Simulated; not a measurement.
# Ca2Be: candidate structures, part 3 of 4

Aim: relax 2 candidate structures of Ca2Be by the same steps and rank them by energy.

DFT PBE, scalar-relativistic, plane waves, PAW.

## Step 8: A loose first relaxation (candidate B)

Contents of input.yaml:

```yaml
crystal:
  lattice:
    - [4.5990615046, 0.0, 0.0]
    - [-2.2995307524, 3.9829040966, 0.0]
    - [0.0, 0.0, 3.2348152176]
  atoms:
    - { symbol: Ca, position: [0.3333333333, 0.6666666667, 0.5] }
    - { symbol: Ca, position: [0.6666666667, 0.3333333333, 0.5] }
    - { symbol: Be, position: [0.0, 0.0, 0.0] }
basis:
  ecutwfc: 420
kpoints:
  mp_grid: { grid: [6, 6, 6] }
hamiltonian:
  xc: pbe
scf:
  occupations: { method: gaussian, width: 0.1 }
  lower_state_search: "off"
output:
  forces: true
  stress: true
  eigenvalues: true
relax:
  adjacent_minimum: "off"
  f_tol: 0.04
  max_steps: 70
  cell: { stress_tol: 0.4 }
```

Command:

```
$ dft run input.yaml --threads 1 --pin off --max-ram 2560MiB --backend cpu --events-out ev --progress --plain --runs-dir out
```

What it wrote:

```text
Warning: RAYON_NUM_THREADS=1 ignored (pool sized by the plan → 1); use --threads N
Engine: dft, aarch64-unknown-linux-gnu
Pseudopotentials: kind: paw
Pseudopotential: Ca, paw, valence charge 10, recommended cutoff 420 eV (normal), Ca.paw
Pseudopotential: Be, paw, valence charge 2, recommended cutoff 420 eV (normal), Be.paw
Functional definition: PBE
  parameter kappa = 0.804
  parameter beta = 0.06672455060314922
  exchange = pbe_x(kappa = kappa, mu = beta*pi^2/3)
  correlation = pbe_c(beta = beta)
Crystal: 3 atoms, lattice volume = 59.254 Å³
Basis set: ecut = 420 eV, 1145 PW (Γ), exchange–correlation on 64×64×48 points (8 copies of the dense FFT grid, shifted against one another)
Bands: 15, of which v1, the nominal top of the filled ones, is band 11 counted from 1 (10 counted from 0)
Symmetry: 24 space group operations
Space group: P6/mmm (ITA 191), of the structure as read, at distance tolerance 3.9e-5 Å
k-points: 28 of 216
Non-local potential: Ca, projectors of the file, l = 0: 3, l = 1: 2, l = 2: 2
Non-local potential: Be, projectors of the file, l = 0: 2, l = 1: 2, l = 2: 1
PAW form: soft (Blöchl's): semilocal exchange-correlation on the pseudo side does not see the compensation charge
PAW one-centre angular grid: Ca, 110 points (default); XC on 64 Gauss nodes
PAW one-centre angular grid: Be, 110 points (default); XC on 64 Gauss nodes
Initial density: superposition of atomic densities (neutral atoms: chi_scale 0, normalization atom), corrected by the library's trained network
Initial wavefunctions: pseudopotential atomic-orbital guess
Functional: x = pbe(κ = 0.804, μ = 0.2195149727645171), c = pbe(β = 0.06672455060314922)
SCF iter   1: F=—  HF=-3723.888776 eV  |F-HF|=—  |Δ(HF+E_count)|=         —  Δρ=3.26e-3  dr2=7.80e-3  ethr=1.77e-3  ⟨swp⟩=5.8  Hψ=2461  notcnv=0
preconditioner: auto → none  [metal: Δε(μ)=0.074 eV  Ē_g=3.579 eV  σ=0.100 eV  W_gap=0.37  n_scr=8 (ndim 8)  ℏωp=11.8 eV  f_vac=0.000  D(μ)=2.60/eV (n_scr^D=26)  sad-step TF]
SCF iter   2: F=—  HF=-3723.888738 eV  |F-HF|=—  |Δ(HF+E_count)|=   3.81e-5  Δρ=2.11e-3  dr2=3.88e-3  ethr=3.54e-5  ⟨swp⟩=1.0  Hψ=644  notcnv=0
SCF iter   3: F=—  HF=-3723.888615 eV  |F-HF|=—  |Δ(HF+E_count)|=   1.23e-4  Δρ=5.23e-4  dr2=4.82e-4  ethr=1.76e-5  ⟨swp⟩=2.1  Hψ=519  notcnv=0
SCF iter   4: F=—  HF=-3723.888483 eV  |F-HF|=—  |Δ(HF+E_count)|=   1.32e-4  Δρ=1.63e-4  dr2=1.04e-5  ethr=2.19e-6  ⟨swp⟩=2.0  Hψ=504  notcnv=0
SCF iter   5: F=—  HF=-3723.888379 eV  |F-HF|=—  |Δ(HF+E_count)|=   1.04e-4  Δρ=3.67e-5  dr2=7.30e-7  ethr=4.71e-8  ⟨swp⟩=2.1  Hψ=674  notcnv=0
SCF iter   6: F=-3723.888379 eV  HF=-3723.888379 eV  |F-HF|=2.16e-8  |Δ(HF+E_count)|=   1.06e-7  Δρ=8.24e-6  dr2=5.89e-8  ethr=4.55e-10  ⟨swp⟩=5.8  Hψ=2183  notcnv=0
SCF 1 converged in 6 iterations: F = -3723.888379 eV  dr2 = 5.89e-8
relax step   1: F+E_penalty+E_count = -3723.88837940 eV  Δ(F+E_penalty+E_count) = +0.000e0 eV  max|allowed force component| = 1.357e-16 eV/Å  Δτ_max = 0.0000 Å  P = +10.140 GPa  Ω = 59.254 Å³  (6 SCF iters, dr2 threshold 1.00e-7 eV, accepted)
Crystal: 3 atoms, lattice volume = 66.539 Å³
Basis set: ecut = 420 eV, 1271 PW (Γ), exchange–correlation on 64×64×48 points (8 copies of the dense FFT grid, shifted against one another)
Initial density: handed on by an earlier stage of this run
Initial wavefunctions: those handed on with the density
iter 1 solved again at ethr=2.39e-5 eV; its pass at ethr=3.10e-3 eV (dr2=5.26e-3 eV) is discarded
SCF iter   1: F=—  HF=-3724.263004 eV  |F-HF|=—  |Δ(HF+E_count)|=         —  Δρ=3.32e-3  dr2=5.68e-3  ethr=2.39e-5  ⟨swp⟩=2.1  Hψ=3136  notcnv=0
preconditioner: auto → none  [metal: Δε(μ)=0.057 eV  Ē_g=3.366 eV  σ=0.100 eV  W_gap=0.30  n_scr=8 (ndim 8)  ℏωp=11.2 eV  f_vac=0.000  D(μ)=3.93/eV (n_scr^D=44)]
SCF iter   2: F=—  HF=-3724.262517 eV  |F-HF|=—  |Δ(HF+E_count)|=   4.88e-4  Δρ=1.38e-3  dr2=1.02e-3  ethr=2.39e-5  ⟨swp⟩=2.0  Hψ=516  notcnv=0
SCF iter   3: F=—  HF=-3724.262540 eV  |F-HF|=—  |Δ(HF+E_count)|=   2.30e-5  Δρ=7.33e-4  dr2=2.51e-4  ethr=4.66e-6  ⟨swp⟩=2.5  Hψ=628  notcnv=0
SCF iter   4: F=—  HF=-3724.262485 eV  |F-HF|=—  |Δ(HF+E_count)|=   5.48e-5  Δρ=9.00e-5  dr2=2.14e-6  ethr=1.14e-6  ⟨swp⟩=2.8  Hψ=626  notcnv=0
SCF iter   5: F=-3724.262487 eV  HF=-3724.262487 eV  |F-HF|=6.86e-8  |Δ(HF+E_count)|=   2.33e-6  Δρ=1.76e-5  dr2=7.34e-8  ethr=1.36e-9  ⟨swp⟩=6.2  Hψ=2188  notcnv=0
SCF 2 converged in 5 iterations: F = -3724.262487 eV  dr2 = 7.34e-8
relax step   2: F+E_penalty+E_count = -3724.26248709 eV  Δ(F+E_penalty+E_count) = -3.741e-1 eV  max|allowed force component| = 8.018e-17 eV/Å  Δτ_max = 0.0000 Å  P = +4.517 GPa  Ω = 66.539 Å³  energy of the carried Pulay correction = -4.469e-4 eV  (5 SCF iters, dr2 threshold 3.00e-7 eV, accepted)
Crystal: 3 atoms, lattice volume = 71.569 Å³
Basis set: ecut = 420 eV, 1409 PW (Γ), exchange–correlation on 64×64×48 points (8 copies of the dense FFT grid, shifted against one another)
iter 1 solved again at ethr=8.59e-5 eV; its pass at ethr=3.10e-3 eV (dr2=1.89e-2 eV) is discarded
SCF iter   1: F=—  HF=-3724.492936 eV  |F-HF|=—  |Δ(HF+E_count)|=         —  Δρ=4.25e-3  dr2=1.90e-2  ethr=8.59e-5  ⟨swp⟩=1.0  Hψ=3209  notcnv=0
preconditioner: auto → none  [metal: Δε(μ)=0.040 eV  Ē_g=3.243 eV  σ=0.100 eV  W_gap=0.22  n_scr=8 (ndim 8)  ℏωp=10.8 eV  f_vac=0.000  D(μ)=4.39/eV (n_scr^D=44)]
SCF iter   2: F=—  HF=-3724.489678 eV  |F-HF|=—  |Δ(HF+E_count)|=   3.26e-3  Δρ=1.91e-3  dr2=3.30e-3  ethr=8.59e-5  ⟨swp⟩=2.0  Hψ=506  notcnv=0
SCF iter   3: F=—  HF=-3724.489576 eV  |F-HF|=—  |Δ(HF+E_count)|=   1.01e-4  Δρ=9.04e-4  dr2=7.77e-4  ethr=1.50e-5  ⟨swp⟩=2.0  Hψ=513  notcnv=0
SCF iter   4: F=—  HF=-3724.489522 eV  |F-HF|=—  |Δ(HF+E_count)|=   5.39e-5  Δρ=2.18e-4  dr2=3.44e-5  ethr=3.53e-6  ⟨swp⟩=2.0  Hψ=510  notcnv=0
SCF iter   5: F=—  HF=-3724.489438 eV  |F-HF|=—  |Δ(HF+E_count)|=   8.43e-5  Δρ=3.51e-5  dr2=6.29e-7  ethr=1.57e-7  ⟨swp⟩=2.2  Hψ=564  notcnv=0
SCF iter   6: F=-3724.489438 eV  HF=-3724.489438 eV  |F-HF|=1.22e-8  |Δ(HF+E_count)|=   4.29e-7  Δρ=6.48e-6  dr2=1.40e-8  ethr=1.36e-9  ⟨swp⟩=5.4  Hψ=2132  notcnv=0
SCF 3 converged in 6 iterations: F = -3724.489438 eV  dr2 = 1.40e-8
relax step   3: F+E_penalty+E_count = -3724.48943845 eV  Δ(F+E_penalty+E_count) = -2.270e-1 eV  max|allowed force component| = 7.864e-17 eV/Å  Δτ_max = 0.0000 Å  P = +1.965 GPa  Ω = 71.569 Å³  energy of the carried Pulay correction = -7.281e-4 eV  (6 SCF iters, dr2 threshold 3.00e-7 eV, accepted)
Crystal: 3 atoms, lattice volume = 74.563 Å³
Basis set: ecut = 420 eV, 1469 PW (Γ), exchange–correlation on 64×64×48 points (8 copies of the dense FFT grid, shifted against one another)
iter 1 solved again at ethr=1.76e-5 eV; its pass at ethr=3.10e-3 eV (dr2=3.87e-3 eV) is discarded
SCF iter   1: F=—  HF=-3724.580267 eV  |F-HF|=—  |Δ(HF+E_count)|=         —  Δρ=2.72e-3  dr2=4.05e-3  ethr=1.76e-5  ⟨swp⟩=1.8  Hψ=3426  notcnv=0
preconditioner: auto → none  [metal: Δε(μ)=0.052 eV  Ē_g=3.178 eV  σ=0.100 eV  W_gap=0.28  n_scr=8 (ndim 8)  ℏωp=10.5 eV  f_vac=0.000  D(μ)=2.74/eV (n_scr^D=26)]
SCF iter   2: F=—  HF=-3724.580535 eV  |F-HF|=—  |Δ(HF+E_count)|=   2.68e-4  Δρ=1.24e-3  dr2=9.61e-4  ethr=1.76e-5  ⟨swp⟩=2.0  Hψ=506  notcnv=0
SCF iter   3: F=—  HF=-3724.580765 eV  |F-HF|=—  |Δ(HF+E_count)|=   2.30e-4  Δρ=6.66e-4  dr2=3.43e-4  ethr=4.37e-6  ⟨swp⟩=2.0  Hψ=513  notcnv=0
SCF iter   4: F=—  HF=-3724.580812 eV  |F-HF|=—  |Δ(HF+E_count)|=   4.74e-5  Δρ=1.20e-4  dr2=7.51e-6  ethr=1.56e-6  ⟨swp⟩=2.0  Hψ=514  notcnv=0
SCF iter   5: F=—  HF=-3724.580806 eV  |F-HF|=—  |Δ(HF+E_count)|=   5.96e-6  Δρ=2.26e-5  dr2=2.66e-7  ethr=1.36e-9  ⟨swp⟩=4.7  Hψ=2442  notcnv=0
SCF iter   6: F=-3724.580806 eV  HF=-3724.580806 eV  |F-HF|=5.19e-9  |Δ(HF+E_count)|=   2.32e-7  Δρ=2.99e-6  dr2=4.73e-9  ethr=1.21e-9  ⟨swp⟩=2.7  Hψ=1548  notcnv=0
SCF 4 converged in 6 iterations: F = -3724.580806 eV  dr2 = 4.73e-9
relax step   4: F+E_penalty+E_count = -3724.58080645 eV  Δ(F+E_penalty+E_count) = -9.137e-2 eV  max|allowed force component| = 5.243e-17 eV/Å  Δτ_max = 0.0000 Å  P = +0.690 GPa  Ω = 74.563 Å³  energy of the carried Pulay correction = -8.872e-4 eV  (6 SCF iters, dr2 threshold 3.00e-7 eV, accepted)
Crystal: 3 atoms, lattice volume = 75.188 Å³
iter 1 solved again at ethr=1.09e-6 eV; its pass at ethr=3.10e-3 eV (dr2=2.39e-4 eV) is discarded
SCF iter   1: F=—  HF=-3724.591480 eV  |F-HF|=—  |Δ(HF+E_count)|=         —  Δρ=6.49e-4  dr2=2.47e-4  ethr=1.09e-6  ⟨swp⟩=2.1  Hψ=3351  notcnv=0
preconditioner: auto → none  [metal: Δε(μ)=0.093 eV  Ē_g=3.176 eV  σ=0.100 eV  W_gap=0.48  n_scr=8 (ndim 8)  ℏωp=10.5 eV  f_vac=0.000  D(μ)=2.34/eV (n_scr^D=8)]
SCF iter   2: F=—  HF=-3724.591465 eV  |F-HF|=—  |Δ(HF+E_count)|=   1.55e-5  Δρ=3.05e-4  dr2=5.89e-5  ethr=1.09e-6  ⟨swp⟩=2.0  Hψ=506  notcnv=0
SCF iter   3: F=—  HF=-3724.591478 eV  |F-HF|=—  |Δ(HF+E_count)|=   1.31e-5  Δρ=1.52e-4  dr2=1.77e-5  ethr=2.68e-7  ⟨swp⟩=2.0  Hψ=508  notcnv=0
SCF iter   4: F=—  HF=-3724.591482 eV  |F-HF|=—  |Δ(HF+E_count)|=   3.49e-6  Δρ=2.87e-5  dr2=3.60e-7  ethr=8.06e-8  ⟨swp⟩=2.4  Hψ=580  notcnv=0
SCF iter   5: F=-3724.591482 eV  HF=-3724.591482 eV  |F-HF|=1.10e-8  |Δ(HF+E_count)|=   4.44e-7  Δρ=5.36e-6  dr2=1.37e-8  ethr=1.36e-9  ⟨swp⟩=5.1  Hψ=2028  notcnv=0
SCF 5 converged in 5 iterations: F = -3724.591482 eV  dr2 = 1.37e-8
relax step   5: F+E_penalty+E_count = -3724.59148202 eV  Δ(F+E_penalty+E_count) = -1.068e-2 eV  max|allowed force component| = 5.243e-17 eV/Å  Δτ_max = 0.0000 Å  P = +0.471 GPa  Ω = 75.188 Å³  energy of the carried Pulay correction = -9.184e-4 eV  (5 SCF iters, dr2 threshold 3.00e-7 eV, accepted)
Crystal: 3 atoms, lattice volume = 76.920 Å³
Basis set: ecut = 420 eV, 1505 PW (Γ), exchange–correlation on 64×64×48 points (8 copies of the dense FFT grid, shifted against one another)
iter 1 solved again at ethr=7.33e-7 eV; its pass at ethr=3.10e-3 eV (dr2=1.61e-4 eV) is discarded
SCF iter   1: F=—  HF=-3724.593039 eV  |F-HF|=—  |Δ(HF+E_count)|=         —  Δρ=5.01e-4  dr2=1.56e-4  ethr=7.33e-7  ⟨swp⟩=2.0  Hψ=3032  notcnv=0
preconditioner: auto → none  [insulator: Δε(μ)=0.113 eV  Ē_g=3.141 eV  σ=0.100 eV  W_gap=0.54  n_scr=8 (ndim 8)  ℏωp=10.4 eV  f_vac=0.000  D(μ)=2.35/eV (n_scr^D=8)  ε∞_Penn≈11.9]
SCF iter   2: F=—  HF=-3724.593040 eV  |F-HF|=—  |Δ(HF+E_count)|=   1.76e-6  Δρ=2.33e-4  dr2=2.91e-5  ethr=7.11e-7  ⟨swp⟩=2.0  Hψ=498  notcnv=0
SCF iter   3: F=—  HF=-3724.593058 eV  |F-HF|=—  |Δ(HF+E_count)|=   1.79e-5  Δρ=9.99e-5  dr2=2.09e-5  ethr=1.32e-7  ⟨swp⟩=3.0  Hψ=731  notcnv=0
SCF iter   4: F=-3724.593055 eV  HF=-3724.593054 eV  |F-HF|=2.87e-7  |Δ(HF+E_count)|=   4.04e-6  Δρ=2.50e-5  dr2=2.57e-7  ethr=1.36e-9  ⟨swp⟩=3.9  Hψ=2080  notcnv=0
SCF 6 converged in 4 iterations: F = -3724.593055 eV  dr2 = 2.57e-7
relax step   6: F+E_penalty+E_count = -3724.59305453 eV  Δ(F+E_penalty+E_count) = -1.573e-3 eV  max|allowed force component| = 2.005e-17 eV/Å  Δτ_max = 0.0000 Å  P = -0.155 GPa  Ω = 76.920 Å³  energy of the carried Pulay correction = -1.005e-3 eV  (4 SCF iters, dr2 threshold 3.00e-7 eV, accepted)
Basis set: ecut = 420 eV, 1505 PW (Γ), exchange–correlation on 72×72×48 points (8 copies of the dense FFT grid, shifted against one another)
Initial wavefunctions: pseudopotential atomic-orbital guess (no wavefunctions were taken with the density)
iter 1 solved again at ethr=1.18e-7 eV; its pass at ethr=3.10e-3 eV (dr2=2.59e-5 eV) is discarded
SCF iter   1: F=—  HF=-3724.599323 eV  |F-HF|=—  |Δ(HF+E_count)|=         —  Δρ=2.56e-4  dr2=8.08e-6  ethr=1.18e-7  ⟨swp⟩=3.0  Hψ=3599  notcnv=0
preconditioner: auto → none  [insulator: Δε(μ)=0.111 eV  Ē_g=3.141 eV  σ=0.100 eV  W_gap=0.53  n_scr=8 (ndim 8)  ℏωp=10.4 eV  f_vac=0.000  D(μ)=2.36/eV (n_scr^D=8)  ε∞_Penn≈11.9]
SCF iter   2: F=—  HF=-3724.599326 eV  |F-HF|=—  |Δ(HF+E_count)|=   2.71e-6  Δρ=1.21e-4  dr2=1.50e-6  ethr=3.67e-8  ⟨swp⟩=2.2  Hψ=717  notcnv=0
SCF iter   3: F=—  HF=-3724.599334 eV  |F-HF|=—  |Δ(HF+E_count)|=   8.32e-6  Δρ=2.04e-5  dr2=1.21e-7  ethr=6.80e-9  ⟨swp⟩=3.0  Hψ=723  notcnv=0
SCF iter   4: F=—  HF=-3724.599335 eV  |F-HF|=—  |Δ(HF+E_count)|=   2.13e-7  Δρ=6.72e-6  dr2=1.09e-7  ethr=5.51e-10  ⟨swp⟩=2.6  Hψ=712  notcnv=0
SCF iter   5: F=-3724.599335 eV  HF=-3724.599335 eV  |F-HF|=6.11e-10  |Δ(HF+E_count)|=   2.42e-8  Δρ=1.20e-6  dr2=4.20e-10  ethr=8.73e-12  ⟨swp⟩=3.0  Hψ=1639  notcnv=0
SCF 7 converged in 5 iterations: F = -3724.599335 eV  dr2 = 4.20e-10
relax step   7: F+E_penalty+E_count = -3724.59933469 eV  Δ(F+E_penalty+E_count) = -6.280e-3 eV  max|allowed force component| = 5.860e-17 eV/Å  Δτ_max = 0.0000 Å  P = -0.024 GPa  Ω = 76.920 Å³  stress off target by 1.41e-1 GPa  SCF on the basis re-selected at this cell (its energy is not comparable with the rows above)  (5 SCF iters)
basis re-selected at this cell: Δ(F+E_penalty+E_count) = -6.280e-3 eV, ΔP = +0.131 GPa vs the last step (what re-selecting the basis moved, of the pressure what is left beyond the Pulay correction that the steps carried, after the strain that the cell walked since its last selection, with what the two solves' SCF thresholds leave and, on support functions, any second-order correction that the steps lacked; it is no measure of the basis error at this ecutwfc). The dense FFT grid was sized anew with the basis: this SCF ran on 36×36×24 points, the steps before it on 32×32×24, so part of this shift can come from that change (see relax.cell in the input reference). This SCF's stress stands 1.41e-1 GPa from its target on what of the cell is left free (relax.cell.stress_tol is 4.00e-1 GPa) and its largest allowed force component is 5.86e-17 eV/Å (relax.f_tol is 4.00e-2 eV/Å): within both
SCF converged after 5 iterations
Free energy (F): -3724.599335 eV
Harris-Foulkes:  -3724.599335 eV  (|F-HF|=6.11e-10)
Internal energy: -3724.587552 eV  (E = F + TS)
E sigma→0 (E₀):  -3724.593443 eV
Entropy (-TS):   -0.011783 eV (-3.928 meV/atom)
Fermi energy:    6.197186 eV
--- Per-component energies (eV) ---
  E_band       = -308.065301
  E_kinetic    = 572.337868
  E_local      = -1662.884371  (includes V_loc(G=0)·N_el)
  E_nonlocal   = 132.360908
  E_hartree    = 570.175162
  E_xc         = -291.576063
  E_vxc        = -359.722379  (∫ρ·V_xc dr)
  E_paw        = -1776.168790  (= ΣΔE_a)
  E_vpaw       = -130.507546  (= ΣTr[D̂ρ^β])
  E_aug_tail   = -0.000013  (compensation charges beyond the density's cutoff)
  E_ewald      = -1268.832252
  E_smearing   = -0.011783  (= −TS)
  E_closure    = -0.000000  (closes the sum)
  Σ components = -3724.599335   (vs F -3724.599335, Δ=0.00e0)
--- Forces (eV/Å), atoms counted from 1 ---
  atom   1  Ca     0.00000000     0.00000000     0.00000000
  atom   2  Ca    -0.00000000     0.00000000    -0.00000000
  atom   3  Be     0.00000000    -0.00000000     0.00000000
  max |Σ_I F_I| component: 1.85e-17 eV/Å
--- Stress (GPa, compression-positive) ---
        0.035332       0.000000       0.000000
        0.000000       0.035332       0.000000
        0.000000       0.000000      -0.141327
  P = ⅓ Tr σ = -0.0236 GPa (-0.236 kbar)
--- Band table (eV; the first three rows and the last of 28) ---
  k-point 0: bands = ["-35.2864", "-35.1486", "-16.5259", "-16.5259", "-16.0541", "-16.0541", "-16.0069", "-15.9018", "1.2103", "5.8387", "5.8387", "6.7399", "7.7485", "7.8936", "7.8936"]
  k-point 1: bands = ["-35.2716", "-35.1350", "-16.5081", "-16.5081", "-16.1435", "-16.0414", "-16.0414", "-16.0221", "1.6421", "6.1170", "6.1170", "7.1005", "7.6443", "7.6443", "8.5335"]
  k-point 2: bands = ["-35.2419", "-35.1076", "-16.4721", "-16.4721", "-16.4075", "-16.2560", "-16.0159", "-16.0159", "2.8397", "6.5952", "6.8813", "6.8813", "7.0191", "7.0191", "9.3321"]
  k-point 27: bands = ["-35.1608", "-35.1608", "-16.5158", "-16.4526", "-16.4526", "-16.2309", "-16.2309", "-15.9392", "4.5105", "5.5396", "5.8803", "5.8803", "7.9997", "7.9997", "8.8748"]
--- Relaxed structure (6 steps of the walk, 6 accepted, 1 SCFs on fresh bases) ---
  F+E_penalty+E_count = -3724.59933469 eV   max|allowed force component| = 5.860e-17 eV/Å   (the final SCF, on the basis selected at the relaxed cell)
  cell:  # Å, volume = 76.9203 Å³
    - [5.284316285994596, 6.63377304806917e-11, -9.08789944569978e-34]
    - [-2.642158143054748, 4.576352145269986, 5.199812371867254e-34]
    - [-5.326752605470581e-34, 2.1307010421882325e-34, 3.1807754177711]
  atoms:
    - { symbol: Ca, position: [0.3333333333333333, 0.6666666666666665, 0.5] }
    - { symbol: Ca, position: [0.6666666666666667, 0.33333333333333326, 0.5] }
    - { symbol: Be, position: [4.642018301143768e-35, -5.372768483962648e-35, 0.0] }
```

Wall time 15 s (1 thread of Arm Neoverse V1, shared host); peak memory 0.33 GiB.

Relaxation path:

```
step  E - E(step 1) (eV/cell)  largest force component (eV/Å)  pressure (GPa)  volume (Å³)
   1                   0.0000                          0.0000           10.14        59.25
   2                  -0.3741                          0.0000            4.52        66.54
   3                  -0.6011                          0.0000            1.97        71.57
   4                  -0.6924                          0.0000            0.69        74.56
   5                  -0.7031                          0.0000            0.47        75.19
   6                  -0.7047                          0.0000           -0.16        76.92
   7                  -0.7110                          0.0000           -0.02        76.92
```

Step 1 is the start. Step 7 repeats the geometry before it on a plane-wave basis chosen anew for that cell, so its energy need not be comparable with the rows above.

|  | before | after | change |
| --- | --- | --- | --- |
| a (Å) | 4.599 | 5.284 | +14.9 % |
| b (Å) | 4.599 | 5.284 | +14.9 % |
| c (Å) | 3.235 | 3.181 | -1.7 % |
| volume (Å³/atom) | 19.75 | 25.64 | +29.8 % |
| shortest distance (Å) | 2.655 | 3.051 | +14.9 % |
| space group (0.01 Å) | P6/mmm | P6/mmm | same |

Forces and stress were held to the start's 24 operations: a distortion of lower symmetry was not tested.

(Continued in part 4 of 4.)
